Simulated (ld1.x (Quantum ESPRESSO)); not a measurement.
# Pseudopotential generation for Te: RRKJ, PBE

Do these settings give a usable potential? It is generated, then checked for transferability, scattering, ghosts and hardness.

Program: ld1.x (Quantum ESPRESSO) 7.5. Reference atom: PBE, scalar-relativistic, spherical and spin-unpolarised. All values are calculated.

**1. The design**

The settings as typed:

- element: tellurium (Te, Z = 52)
- type: norm-conserving RRKJ (Kleinman–Bylander form)
- frozen core: [Kr]
- valence charge: 16
- reference configuration: 4d10 5s2 5p4
- partial waves: 5s (bound): rc 2.04 bohr; 4d (bound): rc 1.15 bohr; 5p (bound): rc 1.80 bohr
- local potential: the p channel
- core correction: not asked for

The outer shells as boxes (Hund's rule for the drawing; the calculation is spin-unpolarised):

```
[Kr] core
4d [↑↓][↑↓][↑↓][↑↓][↑↓]
5s [↑↓]
5p [↑↓][↑ ][↑ ]
```

**2. The generation run**

File Te.in:

```
 &input
   title='Te', zed=52., rel=1, dft='PBE', iswitch=3,
   config='[Kr] 4d10 5s2 5p4',
   nld=3, rlderiv=2.20, eminld=-5.0, emaxld=5.0, deld=0.02
 /
 &inputp
   pseudotype=2, tm=.false., rho0=0.02, lloc=1,
   nlcc=.false.,
   file_pseudopw='Te.UPF', file_wfcaegen='ae.wfc', file_wfcncgen='nc.wfc', file_beta='beta', file_chi='chi'
 /
3
5S  1  0   2.00   0.00  2.04  2.04  0.0
4D  3  2  10.00   0.00  1.15  1.15  0.0
5P  2  1   4.00   0.00  1.80  1.80  0.0
 &test
   configts(1)='4d10 5s2 5p4'
 /
```

On the command line:

```bash
ld1.x < Te.in > Te.out
```

The output, Te.out (without the banner and most projector matrices):

```text
     Program LD1 v.7.5
     --------------------------- All-electron run ----------------------------

     Te
     scalar relativistic calculation

     atomic number is 52.00
     dft =PBE   lsd =0 sic =0 latt =0  beta=0.20 tr2=1.0E-14
     Exchange-correlation= PBE
                           (   1   4   3   4   0   0   0)
     mesh =1245 r(mesh) =  99.36066 a.u. xmin = -7.00 dx = 0.01250
     1 Ry =  13.60569312 eV, c = 137.03599908

     n l     nl                  e(Ry)          e(Ha)          e(eV)
     1 0     1S 1( 2.00)     -2324.7109     -1162.3555    -31629.3034
     2 0     2S 1( 2.00)      -356.4935      -178.2468     -4850.3414
     2 1     2P 1( 6.00)      -320.0125      -160.0062     -4353.9918
     3 0     3S 1( 2.00)       -70.9437       -35.4718      -965.2379
     3 1     3P 1( 6.00)       -59.0864       -29.5432      -803.9118
     4 0     4S 1( 2.00)       -12.0823        -6.0411      -164.3877
     4 1     4P 1( 6.00)        -8.4089        -4.2045      -114.4091
     3 2     3D 1(10.00)       -41.1631       -20.5816      -560.0531
     4 2     4D 1(10.00)        -3.0615        -1.5307       -41.6533
     5 0     5S 1( 2.00)        -1.1104        -0.5552       -15.1083
     5 1     5P 1( 4.00)        -0.4375        -0.2188        -5.9531

     final scf error:  2.9E-15 reached in  25 iterations

     Etot =  -13588.969734 Ry,   -6794.484867 Ha, -184887.352059 eV

     Ekin =   14238.138353 Ry,    7119.069177 Ha,  193719.741078 eV
     Encl =  -32872.472217 Ry,  -16436.236108 Ha, -447252.769178 eV
     Eh   =    5396.402958 Ry,    2698.201479 Ha,   73421.802621 eV
     Exc  =    -351.038829 Ry,    -175.519414 Ha,   -4776.126579 eV

     normalization and overlap integrals

     s(1S/1S) =  1.000000  <r> =   0.0278  <r2> =    0.0010  r(max) =   0.0178
     s(2S/2S) =  1.000000  <r> =   0.1198  <r2> =    0.0169  r(max) =   0.1014
     s(2P/2P) =  1.000000  <r> =   0.1048  <r2> =    0.0134  r(max) =   0.0810
     s(3S/3S) =  1.000000  <r> =   0.3221  <r2> =    0.1186  r(max) =   0.2934
     s(3P/3P) =  1.000000  <r> =   0.3202  <r2> =    0.1189  r(max) =   0.2861
     s(4S/4S) =  1.000000  <r> =   0.7646  <r2> =    0.6608  r(max) =   0.7038
     s(4P/4P) =  1.000000  <r> =   0.8211  <r2> =    0.7688  r(max) =   0.7399
     s(3D/3D) =  1.000000  <r> =   0.2968  <r2> =    0.1043  r(max) =   0.2372
     s(4D/4D) =  1.000000  <r> =   0.9718  <r2> =    1.1108  r(max) =   0.8076
     s(5S/5S) =  1.000000  <r> =   2.0856  <r2> =    4.9430  r(max) =   1.7972
     s(5P/5P) =  1.000000  <r> =   2.6718  <r2> =    8.2888  r(max) =   2.1679

     ------------------------ End of All-electron run ------------------------

     --------------------- Generating NC pseudopotential ---------------------

      Generating local pot.: lloc=1, matching radius rcloc =   1.8000

      Wfc   5S  rcut= 2.062  Estimated cut-off energy=       11.05 Ry
      Using 4 Bessel functions for this wfc, rho(0) = 0.020
      This function has    0 nodes for 0 < r <    2.062

      Wfc   4D  rcut= 1.160  Estimated cut-off energy=      174.57 Ry
      This function has    0 nodes for 0 < r <    1.160

     ------------------- End of pseudopotential generation -------------------

     [... the all-electron block is printed once more ...]


     Computing logarithmic derivative in   2.20897
     Computing logarithmic derivative in   2.20897
     Computing the partial wave expansion
     R is outside the sphere for l=    0 j= 0.00
       no projector for channel:   1
     R is outside the sphere for l=    2 j= 0.00

     ---------------------- Testing the pseudopotential ----------------------

     Te
     scalar relativistic calculation

     atomic number is 52.00   valence charge is 16.00
     dft =PBE   lsd =0 sic =0 latt =0  beta=0.20 tr2=1.0E-14
     mesh =1245 r(mesh) =  99.36066 xmin = -7.00 dx = 0.01250

     n l     nl             e AE (Ry)        e PS (Ry)    De AE-PS (Ry)
     3 2     4D   1(10.00)       -3.06146       -3.06146        0.00000
     1 0     5S   1( 2.00)       -1.11044       -1.11044        0.00000
     2 1     5P   1( 4.00)       -0.43754       -0.43754       -0.00000

     eps = 5.7E-15  iter = 35

     Etot =  -13588.969734 Ry,   -6794.484867 Ha, -184887.352059 eV
     Etotps =  -188.455817 Ry,     -94.227909 Ha,   -2564.072019 eV

     Ekin =     127.910373 Ry,      63.955187 Ha,    1740.309285 eV
     Encl =    -319.218176 Ry,    -159.609088 Ha,   -4343.184539 eV
     Ehrt =     159.839377 Ry,      79.919688 Ha,    2174.725510 eV
     Ecxc =     -19.881656 Ry,      -9.940828 Ha,    -270.503716 eV
     Epseu=    -137.105735 Ry,     -68.552868 Ha,   -1865.418559 eV

     ---------------------- End of pseudopotential test ----------------------
```

Wall time 3.7 s (1 thread, shared host). This counts the later configuration tests of the new file too.

Partial waves on a coarse radial grid (AE all-electron, PS pseudo):

| r (bohr) | 5p AE | 5p PS |
| --- | --- | --- |
| 0.102 | -0.0619 | 0.0032 |
| 0.204 | 0.1856 | 0.0128 |
| 0.306 | 0.1280 | 0.0283 |
| 0.408 | -0.0734 | 0.0491 |
| 0.510 | -0.2387 | 0.0746 |
| 0.612 | -0.3087 | 0.1039 |
| 0.714 | -0.2901 | 0.1365 |
| 0.816 | -0.2106 | 0.1721 |
| 0.918 | -0.0982 | 0.2107 |
| 1.020 | 0.0260 | 0.2530 |
| 1.122 | 0.1484 | 0.2994 |
| 1.224 | 0.2611 | 0.3503 |
| 1.326 | 0.3603 | 0.4053 |
| 1.428 | 0.4445 | 0.4626 |
| 1.530 | 0.5137 | 0.5188 |
| 1.632 | 0.5689 | 0.5696 |
| 1.734 | 0.6113 | 0.6113 |
| 1.836 | 0.6423 | 0.6423 |
| 1.938 | 0.6634 | 0.6634 |
| 2.040 | 0.6758 | 0.6758 |
| 2.142 | 0.6808 | 0.6808 |
| 2.244 | 0.6796 | 0.6796 |
| 2.346 | 0.6732 | 0.6732 |
| 2.448 | 0.6626 | 0.6626 |
| 2.550 | 0.6486 | 0.6486 |
| 2.652 | 0.6318 | 0.6318 |

**3. Testing the new file in other configurations**

File Te.test.in:

```
 &input
   title='Te', zed=52., rel=1, dft='PBE', iswitch=2,
   config='[Kr] 4d10 5s2 5p4'
 /
 &test
   file_pseudo='Te.UPF', nconf=8,
   configts(1)='4d10 5s2 5p4',
   configts(2)='4d10 5s2 5p3',
   configts(3)='4d10 5s2 5p2',
   configts(4)='4d10 5s2 5p1',
   configts(5)='4d10 5s2 5p3.5',
   configts(6)='4d9 5s2 5p4',
   configts(7)='4d10 5s1 5p4',
   configts(8)='4d10 5s2 5p0'
 /
```

On the command line:

```bash
ld1.x < Te.test.in > Te.test.out
```

Te.test.out, the pseudopotential blocks, each with the warnings that came before it:

```text
     ---------------------- Testing the pseudopotential ----------------------

     Te
     scalar relativistic calculation

     atomic number is 52.00   valence charge is 16.00
     dft =PBE   lsd =0 sic =0 latt =0  beta=0.20 tr2=1.0E-14
     mesh =1245 r(mesh) =  99.36066 xmin = -7.00 dx = 0.01250

     n l     nl             e AE (Ry)        e PS (Ry)    De AE-PS (Ry)
     3 2     4D   1(10.00)       -3.06146       -3.06146        0.00000
     1 0     5S   1( 2.00)       -1.11044       -1.11044        0.00000
     2 1     5P   1( 4.00)       -0.43754       -0.43754       -0.00000

     eps = 6.5E-15  iter = 31

     Etot =  -13588.969734 Ry,   -6794.484867 Ha, -184887.352059 eV
     Etotps =  -188.455818 Ry,     -94.227909 Ha,   -2564.072023 eV

     Ekin =     127.910373 Ry,      63.955186 Ha,    1740.309281 eV
     Encl =    -319.218176 Ry,    -159.609088 Ha,   -4343.184541 eV
     Ehrt =     159.839377 Ry,      79.919688 Ha,    2174.725512 eV
     Ecxc =     -19.881656 Ry,      -9.940828 Ha,    -270.503717 eV
     Epseu=    -137.105735 Ry,     -68.552868 Ha,   -1865.418559 eV

     ---------------------- End of pseudopotential test ----------------------

     ---------------------- Testing the pseudopotential ----------------------

     Te
     [...]
     n l     nl             e AE (Ry)        e PS (Ry)    De AE-PS (Ry)
     3 2     4D   1(10.00)       -3.72467       -3.70814       -0.01653  !
     1 0     5S   1( 2.00)       -1.72300       -1.71964       -0.00336
     2 1     5P   1( 3.00)       -1.00564       -1.00371       -0.00194

     eps = 5.9E-15  iter = 22

     Etot =  -13588.254684 Ry,   -6794.127342 Ha, -184877.623306 eV
     Etotps =  -187.741337 Ry,     -93.870668 Ha,   -2554.351017 eV
     dEtot_ae =       0.715050 Ry
     dEtot_ps =       0.714481 Ry,   Delta E=       0.000569 Ry

     [...]
     ---------------------- End of pseudopotential test ----------------------

     ---------------------- Testing the pseudopotential ----------------------

     Te
     [...]
     n l     nl             e AE (Ry)        e PS (Ry)    De AE-PS (Ry)
     3 2     4D   1(10.00)       -4.48250       -4.43326       -0.04923  !
     1 0     5S   1( 2.00)       -2.40445       -2.39360       -0.01085  !
     2 1     5P   1( 2.00)       -1.63930       -1.63161       -0.00769  !

     eps = 7.7E-15  iter = 21

     Etot =  -13586.937253 Ry,   -6793.468626 Ha, -184859.698744 eV
     Etotps =  -186.427927 Ry,     -93.213964 Ha,   -2536.481171 eV
     dEtot_ae =       2.032481 Ry
     dEtot_ps =       2.027890 Ry,   Delta E=       0.004591 Ry

     [...]
     ---------------------- End of pseudopotential test ----------------------

     ---------------------- Testing the pseudopotential ----------------------

     Te
     [...]
     n l     nl             e AE (Ry)        e PS (Ry)    De AE-PS (Ry)
     3 2     4D   1(10.00)       -5.31680       -5.21070       -0.10610  !
     1 0     5S   1( 2.00)       -3.13782       -3.11268       -0.02513  !
     2 1     5P   1( 1.00)       -2.32305       -2.30228       -0.02077  !

     eps = 4.4E-15  iter = 30

     Etot =  -13584.960316 Ry,   -6792.480158 Ha, -184832.801151 eV
     Etotps =  -184.463872 Ry,     -92.231936 Ha,   -2509.758834 eV
     dEtot_ae =       4.009418 Ry
     dEtot_ps =       3.991946 Ry,   Delta E=       0.017472 Ry

     [...]
     ---------------------- End of pseudopotential test ----------------------

     ---------------------- Testing the pseudopotential ----------------------

     Te
     [...]
     n l     nl             e AE (Ry)        e PS (Ry)    De AE-PS (Ry)
     3 2     4D   1(10.00)       -3.37963       -3.37297       -0.00666  !
     1 0     5S   1( 2.00)       -1.40661       -1.40533       -0.00128
     2 1     5P   1( 3.50)       -0.71205       -0.71141       -0.00065

     eps = 1.8E-15  iter = 28

     Etot =  -13588.683276 Ry,   -6794.341638 Ha, -184883.454598 eV
     Etotps =  -188.169426 Ry,     -94.084713 Ha,   -2560.175464 eV
     dEtot_ae =       0.286458 Ry
     dEtot_ps =       0.286392 Ry,   Delta E=       0.000066 Ry

     [...]
     ---------------------- End of pseudopotential test ----------------------

     Warning: n=1, l=0 expected 0 nodes, found 1
     Warning: n=3, l=2 expected 0 nodes, found 1
     ---------------------- Testing the pseudopotential ----------------------

     Te
     [...]
     n l     nl             e AE (Ry)        e PS (Ry)    De AE-PS (Ry)
     3 2     4D   1( 9.00)       -4.20658       -4.01064       -0.19594  !
     1 0     5S   1( 2.00)       -1.88482       -1.84763       -0.03719  !
     2 1     5P   1( 4.00)       -1.11336       -1.07809       -0.03527  !

     eps = 6.0E-15  iter = 29

     Etot =  -13585.349634 Ry,   -6792.674817 Ha, -184838.098092 eV
     Etotps =  -184.906989 Ry,     -92.453495 Ha,   -2515.787755 eV
     dEtot_ae =       3.620100 Ry
     dEtot_ps =       3.548828 Ry,   Delta E=       0.071272 Ry

     [...]
     ---------------------- End of pseudopotential test ----------------------

     ---------------------- Testing the pseudopotential ----------------------

     Te
     [...]
     n l     nl             e AE (Ry)        e PS (Ry)    De AE-PS (Ry)
     3 2     4D   1(10.00)       -3.82493       -3.80545       -0.01948  !
     1 0     5S   1( 1.00)       -1.78038       -1.77625       -0.00412
     2 1     5P   1( 4.00)       -1.05093       -1.04795       -0.00298

     eps = 7.4E-15  iter = 22

     Etot =  -13587.531278 Ry,   -6793.765639 Ha, -184867.780870 eV
     Etotps =  -187.019353 Ry,     -93.509676 Ha,   -2544.527924 eV
     dEtot_ae =       1.438456 Ry
     dEtot_ps =       1.436465 Ry,   Delta E=       0.001991 Ry

     [...]
     ---------------------- End of pseudopotential test ----------------------

     ---------------------- Testing the pseudopotential ----------------------

     Te
     [...]
     n l     nl             e AE (Ry)        e PS (Ry)    De AE-PS (Ry)
     3 2     4D   1(10.00)       -6.21646       -6.02114       -0.19532  !
     1 0     5S   1( 2.00)       -3.91293       -3.86309       -0.04984  !
     2 1     5P   1( 0.00)       -3.04765       -3.00151       -0.04614  !

     eps = 6.1E-15  iter = 19

     Etot =  -13582.278844 Ry,   -6791.139422 Ha, -184796.317860 eV
     Etotps =  -181.813889 Ry,     -90.906944 Ha,   -2473.703976 eV
     dEtot_ae =       6.690890 Ry
     dEtot_ps =       6.641929 Ry,   Delta E=       0.048961 Ry

     [...]
     ---------------------- End of pseudopotential test ----------------------
```

Energies count from the reference configuration 4d10 5s2 5p4; the error is all-electron less pseudo. A star marks tests that logged a warning.

```csv
valence configuration,charge,ΔE all-electron (eV),error AE − PS (meV)
4d10 5s2 5p3,+1,9.729,+7.7
4d10 5s2 5p2,+2,27.653,+62
4d10 5s2 5p1,+3,54.551,+238
4d10 5s2 5p3.5,+0.5,3.897,+0.9
4d9 5s2 5p4 *,+1,49.254,+970
4d10 5s1 5p4,+1,19.571,+27
4d10 5s2 5p0,+4,91.034,+666
```

**4. Logarithmic derivatives**

Taken from the files of the generation run. The phase is arctan(r·u′/u) with u = r·R, unwrapped, with energies in Ry. A pole is an energy at which the radial function vanishes at the test radius. The pseudo phase is shifted by a multiple of π to meet the all-electron one at the reference energy. Levels narrower than the energy grid can be missing from the poles. The last column is the largest difference on the grid between −1 and +1 Ry.

| channel | radius (bohr) | reference (Ry) | poles AE | poles PS | window around the reference with phases within 0.05 rad (Ry) | largest difference near zero (rad) |
| --- | --- | --- | --- | --- | --- | --- |
| s | 2.21 | -1.11 | 1.19 | -0.69, 1.88 | below -0.8 | 3.090 |
| p | 2.21 | -0.44 | 2.87 | 2.54 | below 3.6 | 0.012 |
| d | 2.21 | -3.06 | -2.94 | -2.94 | below -0.4 | 0.280 |

Phases (rad) along the scan:

| E (Ry) | s AE | s PS | p AE | p PS |
| --- | --- | --- | --- | --- |
| -5.00 | 1.309 | 1.304 | 1.338 | 1.334 |
| -4.48 | 1.282 | 1.275 | 1.320 | 1.316 |
| -3.96 | 1.246 | 1.236 | 1.297 | 1.293 |
| -3.44 | 1.192 | 1.178 | 1.267 | 1.263 |
| -2.92 | 1.105 | 1.085 | 1.227 | 1.223 |
| -2.40 | 0.942 | 0.909 | 1.168 | 1.164 |
| -1.88 | 0.554 | 0.505 | 1.075 | 1.070 |
| -1.36 | -0.342 | -0.358 | 0.904 | 0.900 |
| -0.84 | -1.043 | -1.080 | 0.531 | 0.529 |
| -0.32 | -1.316 | -4.372 | -0.245 | -0.246 |
| 0.20 | -1.446 | -4.528 | -0.926 | -0.932 |
| 0.72 | -1.522 | -4.611 | -1.230 | -1.240 |
| 1.24 | -1.575 | -4.665 | -1.378 | -1.391 |
| 1.76 | -1.617 | -4.704 | -1.464 | -1.482 |
| 2.28 | -1.653 | -4.736 | -1.522 | -1.545 |
| 2.80 | -1.688 | -4.762 | -1.566 | -1.596 |
| 3.32 | -1.725 | -4.787 | -1.602 | -1.643 |
| 3.84 | -1.767 | -4.810 | -1.634 | -1.692 |
| 4.36 | -1.820 | -4.834 | -1.665 | -1.754 |
| 4.88 | -1.894 | -4.859 | -1.698 | -1.847 |

**5. Plane-wave convergence, by spherical Bessel functions**

This step uses the generator's waves and projectors in a separate script. Basis: spherical Bessel functions vanishing at 20 bohr, q² up to the cutoff; potential fixed at the reference.

All-electron valence levels (Ry): 5s -1.1104, 4d -3.0615, 5p -0.4375. The lowest levels of each channel (Ry) by cutoff; the last column sums, over occupied levels, occupation times the distance from the level at 400 Ry. A positive value at high cutoff is not a bound level.

| cutoff (Ry) | s #1 | d #1 | p #1 | f #1 | Σ f·Δε (mRy) |
| --- | --- | --- | --- | --- | --- |
| 8 | -1.0803 | 0.0381 | -0.4248 | 0.1128 | 31107.9 |
| 12 | -1.0847 | 0.0240 | -0.4320 | 0.1128 | 30929.6 |
| 21 | -1.0960 | -0.2325 | -0.4338 | 0.1128 | 28334.7 |
| 30 | -1.1057 | -1.1270 | -0.4365 | 0.1128 | 19359.3 |
| 45 | -1.1104 | -2.4877 | -0.4372 | 0.1128 | 5740.0 |
| 55 | -1.1104 | -2.8664 | -0.4374 | 0.1128 | 1952.8 |
| 80 | -1.1105 | -3.0495 | -0.4375 | 0.1128 | 120.3 |
| 100 | -1.1105 | -3.0612 | -0.4375 | 0.1128 | 3.8 |
| 140 | -1.1105 | -3.0615 | -0.4375 | 0.1128 | 0.8 |
| 180 | -1.1105 | -3.0615 | -0.4375 | 0.1128 | 0.6 |
| 400 | -1.1105 | -3.0616 | -0.4375 | 0.1128 | 0.0 |

The sum stays within 10 mRy from 100 Ry and within 1 mRy from 140 Ry. The sum leaves out empty levels, which can need more. Ghost test: no level below the all-electron spectrum of its channel (s, d, p, f tested).

**6. Results**

```
                                                quantity                                                                     value
               cutoffs for 10 and 1 mRy, occupied levels                                                         100 Ry and 140 Ry
                                            bound ghosts  none below the valence levels; a pole at negative energy in s is suspect
                            largest test error (AE − PS)                    +970 meV, for 4d9 5s2 5p4 (this test logged a warning)
largest phase difference near zero energy, channels read                                                                 3.090 rad
```

What this shows: The worst unpolarised test, 4d9 5s2 5p4, is off by 970 meV on 49.3 eV; by total energies transferability rates as poor. That test lies far up in energy; among those under 40 eV, nearer to bonding, the largest error is 62 meV. By its cutoff, 100 Ry for the looser tolerance, it is hard. The slowest occupied level is 4d: taken alone it needs 100 Ry to come within 1 mRy, against 40 Ry for 5s. The ghost test, which looks below the valence levels, finds nothing, but the pseudo curve has an extra pole at negative energy (s at -0.69 Ry): a spurious bound state among the atom's levels is likely, and the file can't be cleared. Of the channels read, s scatters worst near zero energy, by up to 3.09 rad. A step near π is an extra or missing state, not a misfit of shape. The pseudo curves have a pole with no partner nearby in the atom's: s at -0.69 Ry. These are tests on the free atom; a crystal test is still owed.
